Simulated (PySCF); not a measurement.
**SSr3⁺: basis, grid and Hamiltonian**

The method stays; parts of the set-up, such as the basis or the Hamiltonian, are changed.

The runs use PySCF 2.14.0; each script names its method and basis.

1 further run of the same task is left out (for a known fault of the program).

**1. Where the work starts**

SSr3⁺: 4 atoms, charge 1, spin multiplicity 2.

Bond lengths: S1–Sr2 2.772 Å, S1–Sr3 2.718 Å, S1–Sr4 2.718 Å, Sr2–Sr3 3.867 Å, Sr2–Sr4 3.867 Å. Angles: Sr2–S1–Sr3 89.6°, Sr2–S1–Sr4 89.6°, Sr3–S1–Sr4 179.1°, S1–Sr2–Sr3 44.7°, S1–Sr2–Sr4 44.7°, Sr3–Sr2–Sr4 89.3°, S1–Sr3–Sr2 45.8°, S1–Sr4–Sr2 45.8°.

As a file:

```xyz
4
charge 1, multiplicity 2
S    -0.8367    0.0000    0.0000
Sr    1.9351    0.0000    0.0000
Sr   -0.8154    2.7178    0.0000
Sr   -0.8154   -2.7177    0.0000
```

**2. Base script**

Contents of input.py:

```python
from pyscf import gto, scf

mol = gto.M(
    atom='S -0.8367 0 0; Sr 1.9351 0 0; Sr -0.8154 2.7178 0; Sr -0.8154 -2.7177 0',
    basis='lanl2dz',
    ecp={'S': 'lanl2dz', 'Sr': 'lanl2dz'},
    charge=1,
    spin=1,
    verbose=4,
)
mf = scf.UHF(mol)
mf.kernel()
mf.nuc_grad_method().kernel()
mf.dip_moment()
print('orbital energies (hartree):', [e[max(0, n-3):n+3].round(4) for e, n in zip(mf.mo_energy, mol.nelec)])
```

Run with:

```bash
> OMP_NUM_THREADS=1 python input.py
```

Log:

```text
PySCF version 2.14.0

[INPUT] verbose = 4
[INPUT] num. atoms = 4
[INPUT] num. electrons = 35
[INPUT] charge = 1
[INPUT] spin (= nelec alpha-beta = 2S) = 1
[INPUT] symmetry False subgroup None
[INPUT] Mole.unit = angstrom
[INPUT] Symbol           X                Y                Z      unit          X                Y                Z       unit  Magmom
[INPUT]  1 S     -0.836700000000   0.000000000000   0.000000000000 AA   -1.581133848424   0.000000000000   0.000000000000 Bohr   0.0
[INPUT]  2 Sr     1.935100000000   0.000000000000   0.000000000000 AA    3.656809023646   0.000000000000   0.000000000000 Bohr   0.0
[INPUT]  3 Sr    -0.815400000000   2.717800000000   0.000000000000 AA   -1.540882681970   5.135897661343   0.000000000000 Bohr   0.0
[INPUT]  4 Sr    -0.815400000000  -2.717700000000   0.000000000000 AA   -1.540882681970  -5.135708688730   0.000000000000 Bohr   0.0

nuclear repulsion = 71.9260746832614
number of shells = 19
number of NR pGTOs = 81
number of NR cGTOs = 44
basis = lanl2dz
ecp = {'S': 'lanl2dz', 'Sr': 'lanl2dz'}

******** <class 'pyscf.scf.uhf.UHF'> ********
method = UHF
initial guess = minao
damping factor = 0
level_shift factor = 0
DIIS = <class 'pyscf.scf.diis.CDIIS'>
diis_start_cycle = 1
diis_space = 8
diis_damp = 0
SCF conv_tol = 1e-09
SCF conv_tol_grad = None
SCF max_cycles = 50
direct_scf = True
direct_scf_tol = 1e-13
number electrons alpha = 18  beta = 17
Set gradient conv threshold to 3.16228e-05
init E= -104.997443136769
[... the frontier-level lines of each cycle are left out ...]

cycle= 1 E= -99.3754597101484  delta_E= 5.62  |g|= 0.63  |ddm|=  7.7
cycle= 2 E= -100.065248132031  delta_E= -0.69  |g|= 0.163  |ddm|= 7.18
cycle= 3 E= -100.107237673784  delta_E= -0.042  |g|= 0.0576  |ddm|= 0.768
cycle= 4 E= -100.114758075164  delta_E= -0.00752  |g|= 0.024  |ddm|= 0.253
cycle= 5 E= -100.119924402874  delta_E= -0.00517  |g|= 0.0193  |ddm|= 0.277
cycle= 6 E= -100.125487106254  delta_E= -0.00556  |g|= 0.014  |ddm|= 0.381
cycle= 7 E= -100.129028966616  delta_E= -0.00354  |g|= 0.00453  |ddm|= 0.617
cycle= 8 E= -100.128966031606  delta_E= 6.29e-05  |g|= 0.00379  |ddm|= 0.192
cycle= 9 E= -100.129161271766  delta_E= -0.000195  |g|= 0.000654  |ddm|= 0.12
cycle= 10 E= -100.12916373866  delta_E= -2.47e-06  |g|= 0.000226  |ddm|= 0.00938
cycle= 11 E= -100.129164129879  delta_E= -3.91e-07  |g|= 6.76e-05  |ddm|= 0.00681
cycle= 12 E= -100.129164160895  delta_E= -3.1e-08  |g|= 2.81e-05  |ddm|= 0.00183
cycle= 13 E= -100.129164167776  delta_E= -6.88e-09  |g|= 8.08e-06  |ddm|= 0.000678
cycle= 14 E= -100.129164168255  delta_E= -4.79e-10  |g|= 2.15e-06  |ddm|= 0.000189
Extra cycle  E= -100.129164168278  delta_E= -2.25e-11  |g|= 1.28e-06  |ddm|= 2.24e-05
converged SCF energy = -100.129164168278  <S^2> = 1.4593172  2S+1 = 2.6148171

******** <class 'pyscf.grad.uhf.Gradients'> for <class 'pyscf.scf.uhf.UHF'> ********
unit = Eh/Bohr
--------------- UHF gradients ---------------
         x                y                z
0 S     0.0127296523    -0.0000198038     0.0000000000
1 Sr    -0.0471248464    -0.0000011271    -0.0000000000
2 Sr     0.0171967848    -0.0354031458     0.0000000000
3 Sr     0.0171984093     0.0354240767     0.0000000000
----------------------------------------------

WARN: System has nonzero charge 1; the dipole moment is origin-dependent.
Location of origin: [0. 0. 0.]

Dipole moment(X, Y, Z, Debye): -1.90253,  0.00005,  0.00000
orbital energies (hartree): [array([-0.4325, -0.317 , -0.2987, -0.1155, -0.0975, -0.0858]), array([-0.4568, -0.432 , -0.3063, -0.1141, -0.105 , -0.0895])]
```

Wall time 3.4 s (1 thread of Arm Neoverse N1, shared host); peak memory 0.12 GiB.

Base result: E(SCF) = -100.129164 Eh, 14 cycles, ⟨S²⟩ = 1.459.

⟨S²⟩ = 1.46 against 0.75 for a pure state: the determinant is spin-contaminated. The dipole of an ion depends on the origin.

**3. Cartesian functions on**

Variant 1 changes Cartesian functions: off → on.

Edit input.py of step 2 so:

```diff
@@ -8,2 +8,3 @@
     spin=1,
+    cart=True,
     verbose=4,
```

Run with:

```bash
> OMP_NUM_THREADS=1 python input.py
```

Log:

```text
[... 9 set-up lines left out, the same as in an earlier log ...]
[INPUT] Cartesian GTO integrals (6d 10f)
[... 29 set-up lines left out, the same as in an earlier log ...]
init E= -104.997443136769
[... the frontier-level lines of each cycle are left out ...]

cycle= 1 E= -99.3754597101484  delta_E= 5.62  |g|= 0.63  |ddm|=  7.7
cycle= 2 E= -100.065248132031  delta_E= -0.69  |g|= 0.163  |ddm|= 7.18
cycle= 3 E= -100.107237673784  delta_E= -0.042  |g|= 0.0576  |ddm|= 0.768
cycle= 4 E= -100.114758075164  delta_E= -0.00752  |g|= 0.024  |ddm|= 0.253
cycle= 5 E= -100.119924402874  delta_E= -0.00517  |g|= 0.0193  |ddm|= 0.277
cycle= 6 E= -100.125487106254  delta_E= -0.00556  |g|= 0.014  |ddm|= 0.381
cycle= 7 E= -100.129028966616  delta_E= -0.00354  |g|= 0.00453  |ddm|= 0.617
cycle= 8 E= -100.128966031606  delta_E= 6.29e-05  |g|= 0.00379  |ddm|= 0.192
cycle= 9 E= -100.129161271766  delta_E= -0.000195  |g|= 0.000654  |ddm|= 0.12
cycle= 10 E= -100.12916373866  delta_E= -2.47e-06  |g|= 0.000226  |ddm|= 0.00938
cycle= 11 E= -100.129164129879  delta_E= -3.91e-07  |g|= 6.76e-05  |ddm|= 0.00681
cycle= 12 E= -100.129164160895  delta_E= -3.1e-08  |g|= 2.81e-05  |ddm|= 0.00183
cycle= 13 E= -100.129164167776  delta_E= -6.88e-09  |g|= 8.08e-06  |ddm|= 0.000678
cycle= 14 E= -100.129164168255  delta_E= -4.79e-10  |g|= 2.15e-06  |ddm|= 0.000189
Extra cycle  E= -100.129164168278  delta_E= -2.25e-11  |g|= 1.28e-06  |ddm|= 2.24e-05
converged SCF energy = -100.129164168278  <S^2> = 1.4593172  2S+1 = 2.6148171

******** <class 'pyscf.grad.uhf.Gradients'> for <class 'pyscf.scf.uhf.UHF'> ********
unit = Eh/Bohr
--------------- UHF gradients ---------------
         x                y                z
0 S     0.0127296523    -0.0000198038     0.0000000000
1 Sr    -0.0471248464    -0.0000011271    -0.0000000000
2 Sr     0.0171967848    -0.0354031458     0.0000000000
3 Sr     0.0171984093     0.0354240767     0.0000000000
----------------------------------------------

WARN: System has nonzero charge 1; the dipole moment is origin-dependent.
Location of origin: [0. 0. 0.]

Dipole moment(X, Y, Z, Debye): -1.90253,  0.00005,  0.00000
orbital energies (hartree): [array([-0.4325, -0.317 , -0.2987, -0.1155, -0.0975, -0.0858]), array([-0.4568, -0.432 , -0.3063, -0.1141, -0.105 , -0.0895])]
```

Wall time 3.3 s (1 thread of Arm Neoverse N1, shared host).

This run: E(SCF) = -100.129164 Eh (no change), 14 cycles, ⟨S²⟩ = 1.459.

**4. Crenbl**

Variant 2 changes basis set: lanl2dz → crenbl. The core potential changes with it: totals don't compare.

Edit input.py of step 2 so:

```diff
@@ -4,4 +4,4 @@
     atom='S -0.8367 0 0; Sr 1.9351 0 0; Sr -0.8154 2.7178 0; Sr -0.8154 -2.7177 0',
-    basis='lanl2dz',
-    ecp={'S': 'lanl2dz', 'Sr': 'lanl2dz'},
+    basis='crenbl',
+    ecp={'S': 'crenbl', 'Sr': 'crenbl'},
     charge=1,
```

Run with:

```bash
> OMP_NUM_THREADS=1 python input.py
```

Log:

```text
[... 16 set-up lines left out, the same as in an earlier log ...]
number of shells = 38
number of NR pGTOs = 76
number of NR cGTOs = 76
basis = crenbl
ecp = {'S': 'crenbl', 'Sr': 'crenbl'}
[... 17 set-up lines left out, the same as in an earlier log ...]
init E= -68.8016835459674
[... the frontier-level lines of each cycle are left out ...]

cycle= 1 E= -100.674852648083  delta_E= -31.9  |g|= 0.817  |ddm|= 13.3
cycle= 2 E= -100.770424702693  delta_E= -0.0956  |g|= 0.12  |ddm|= 1.08
cycle= 3 E= -100.78561342204  delta_E= -0.0152  |g|= 0.0563  |ddm|= 0.442
cycle= 4 E= -100.791007291849  delta_E= -0.00539  |g|= 0.0224  |ddm|= 0.217
cycle= 5 E= -100.79746628864  delta_E= -0.00646  |g|= 0.0166  |ddm|= 0.405
cycle= 6 E= -100.802334675848  delta_E= -0.00487  |g|= 0.00527  |ddm|= 0.574
cycle= 7 E= -100.802466265297  delta_E= -0.000132  |g|= 0.00347  |ddm|= 0.0741
cycle= 8 E= -100.802611317499  delta_E= -0.000145  |g|= 0.00118  |ddm|= 0.13
cycle= 9 E= -100.802620591305  delta_E= -9.27e-06  |g|= 0.00037  |ddm|= 0.0352
cycle= 10 E= -100.802621997687  delta_E= -1.41e-06  |g|= 0.000114  |ddm|= 0.011
cycle= 11 E= -100.802622090348  delta_E= -9.27e-08  |g|= 4.98e-05  |ddm|= 0.00357
cycle= 12 E= -100.802622109901  delta_E= -1.96e-08  |g|= 1.65e-05  |ddm|= 0.00142
cycle= 13 E= -100.802622112411  delta_E= -2.51e-09  |g|= 5.36e-06  |ddm|= 0.000486
cycle= 14 E= -100.80262211264  delta_E= -2.29e-10  |g|= 1.31e-06  |ddm|= 0.000144
Extra cycle  E= -100.802622112647  delta_E= -6.96e-12  |g|= 8.1e-07  |ddm|= 1.43e-05
converged SCF energy = -100.802622112647  <S^2> = 1.4763861  2S+1 = 2.6278403

******** <class 'pyscf.grad.uhf.Gradients'> for <class 'pyscf.scf.uhf.UHF'> ********
unit = Eh/Bohr
--------------- UHF gradients ---------------
         x                y                z
0 S     0.0104285895    -0.0000183344    -0.0000000000
1 Sr    -0.0415832873    -0.0000010544     0.0000000000
2 Sr     0.0155766028    -0.0318352643     0.0000000000
3 Sr     0.0155780950     0.0318546531    -0.0000000000
----------------------------------------------

WARN: System has nonzero charge 1; the dipole moment is origin-dependent.
Location of origin: [0. 0. 0.]

Dipole moment(X, Y, Z, Debye): -1.62741, -0.00004,  0.00000
orbital energies (hartree): [array([-0.432 , -0.3186, -0.2988, -0.1137, -0.0946, -0.0825]), array([-0.4568, -0.4316, -0.3069, -0.1112, -0.1034, -0.0864])]
```

It took 5.7 s on 1 thread of Arm Neoverse N1, shared host.

Outcome: E(SCF) = -100.802622 Eh, 14 cycles, ⟨S²⟩ = 1.476.

⟨S²⟩ = 1.48 against 0.75 for a pure state: the determinant is spin-contaminated.

**5. Sto-3g (core potential off)**

Variant 3 changes basis set: lanl2dz → sto-3g; core potential: on → off. The core potential changes with it: totals don't compare.

Edit input.py of step 2 so:

```diff
@@ -4,4 +4,3 @@
     atom='S -0.8367 0 0; Sr 1.9351 0 0; Sr -0.8154 2.7178 0; Sr -0.8154 -2.7177 0',
-    basis='lanl2dz',
-    ecp={'S': 'lanl2dz', 'Sr': 'lanl2dz'},
+    basis='sto-3g',
     charge=1,
```

Run with:

```bash
> OMP_NUM_THREADS=1 python input.py
```

Log:

```text
[... 4 set-up lines left out, the same as in an earlier log ...]
[INPUT] num. electrons = 129
[... 10 set-up lines left out, the same as in an earlier log ...]
nuclear repulsion = 888.656355399362
number of shells = 35
number of NR pGTOs = 225
number of NR cGTOs = 75
basis = sto-3g
ecp = {}
[... 15 set-up lines left out, the same as in an earlier log ...]
number electrons alpha = 65  beta = 64
[... 1 set-up line left out, the same as in an earlier log ...]
init E= -9675.37131428615
[... the frontier-level lines of each cycle are left out ...]

cycle= 1 E= -9690.35850651716  delta_E=  -15  |g|= 0.362  |ddm|= 2.46
cycle= 2 E= -9690.4676553067  delta_E= -0.109  |g|= 0.25  |ddm|= 1.83
cycle= 3 E= -9690.53954518087  delta_E= -0.0719  |g|= 0.0489  |ddm|= 0.779
cycle= 4 E= -9690.55298916788  delta_E= -0.0134  |g|= 0.038  |ddm|= 0.447
cycle= 5 E= -9690.56566977877  delta_E= -0.0127  |g|= 0.03  |ddm|= 0.496
cycle= 6 E= -9690.57549364572  delta_E= -0.00982  |g|= 0.00777  |ddm|= 0.765
cycle= 7 E= -9690.57526010402  delta_E= 0.000234  |g|= 0.00864  |ddm|= 0.145
cycle= 8 E= -9690.57578766765  delta_E= -0.000528  |g|= 0.00206  |ddm|= 0.143
cycle= 9 E= -9690.57581236532  delta_E= -2.47e-05  |g|= 0.00094  |ddm|= 0.0384
cycle= 10 E= -9690.57581646722  delta_E= -4.1e-06  |g|= 0.000756  |ddm|= 0.0209
cycle= 11 E= -9690.5758206537  delta_E= -4.19e-06  |g|= 0.000198  |ddm|= 0.0132
cycle= 12 E= -9690.57582093682  delta_E= -2.83e-07  |g|= 6.23e-05  |ddm|= 0.00357
cycle= 13 E= -9690.57582094952  delta_E= -1.27e-08  |g|= 3.23e-05  |ddm|= 0.000507
cycle= 14 E= -9690.57582095507  delta_E= -5.55e-09  |g|= 1.13e-05  |ddm|= 0.000616
cycle= 15 E= -9690.57582095566  delta_E= -5.84e-10  |g|= 2.81e-06  |ddm|= 0.000183
Extra cycle  E= -9690.57582095572  delta_E= -6.37e-11  |g|= 1.65e-06  |ddm|= 1.89e-05
converged SCF energy = -9690.57582095572  <S^2> = 1.6726908  2S+1 = 2.7732225

******** <class 'pyscf.grad.uhf.Gradients'> for <class 'pyscf.scf.uhf.UHF'> ********
unit = Eh/Bohr
--------------- UHF gradients ---------------
         x                y                z
0 S     0.0020964652    -0.0000219609    -0.0000000000
1 Sr    -0.0174791897    -0.0000009173     0.0000000000
2 Sr     0.0076908416    -0.0221237039    -0.0000000000
3 Sr     0.0076918829     0.0221465821     0.0000000000
----------------------------------------------

WARN: System has nonzero charge 1; the dipole moment is origin-dependent.
Location of origin: [0. 0. 0.]

Dipole moment(X, Y, Z, Debye):  1.22231,  0.00044,  0.00000
orbital energies (hartree): [array([-0.2731, -0.21  , -0.1677,  0.0915,  0.1554,  0.2107]), array([-0.3052, -0.2761, -0.1897,  0.0661,  0.1131,  0.1722])]
```

It took 14 s on 1 thread of Arm Neoverse N1, shared host.

Outcome: E(SCF) = -9690.575821 Eh, 15 cycles, ⟨S²⟩ = 1.673.

⟨S²⟩ = 1.67 against 0.75 for a pure state: the determinant is spin-contaminated. No relativity is included for the heavy element.

**6. Side by side**

```
                        run  E(SCF) (hartree)  from base (eV)  cycles  gap, α spin (eV)  functions
                       base       -100.129164               0      14              4.99         44
     Cartesian functions on       -100.129164          0.0000      14              4.99         44
                     crenbl       -100.802622  not comparable      14              5.04         76
sto-3g (core potential off)      -9690.575821  not comparable      15              7.05         75
```

Wall time on 1 thread of Arm Neoverse N1, shared host, start-up included: base 3.4 s; Cartesian functions on 3.3 s; crenbl 5.7 s; sto-3g (core potential off) 14 s.

In words: The SCF energy stays the same, to the digits that matter, with Cartesian functions on. The basis has no d shells, so the Cartesian switch can't act. The dearest run is “sto-3g (core potential off)”, at 14 s against 3.4 s.
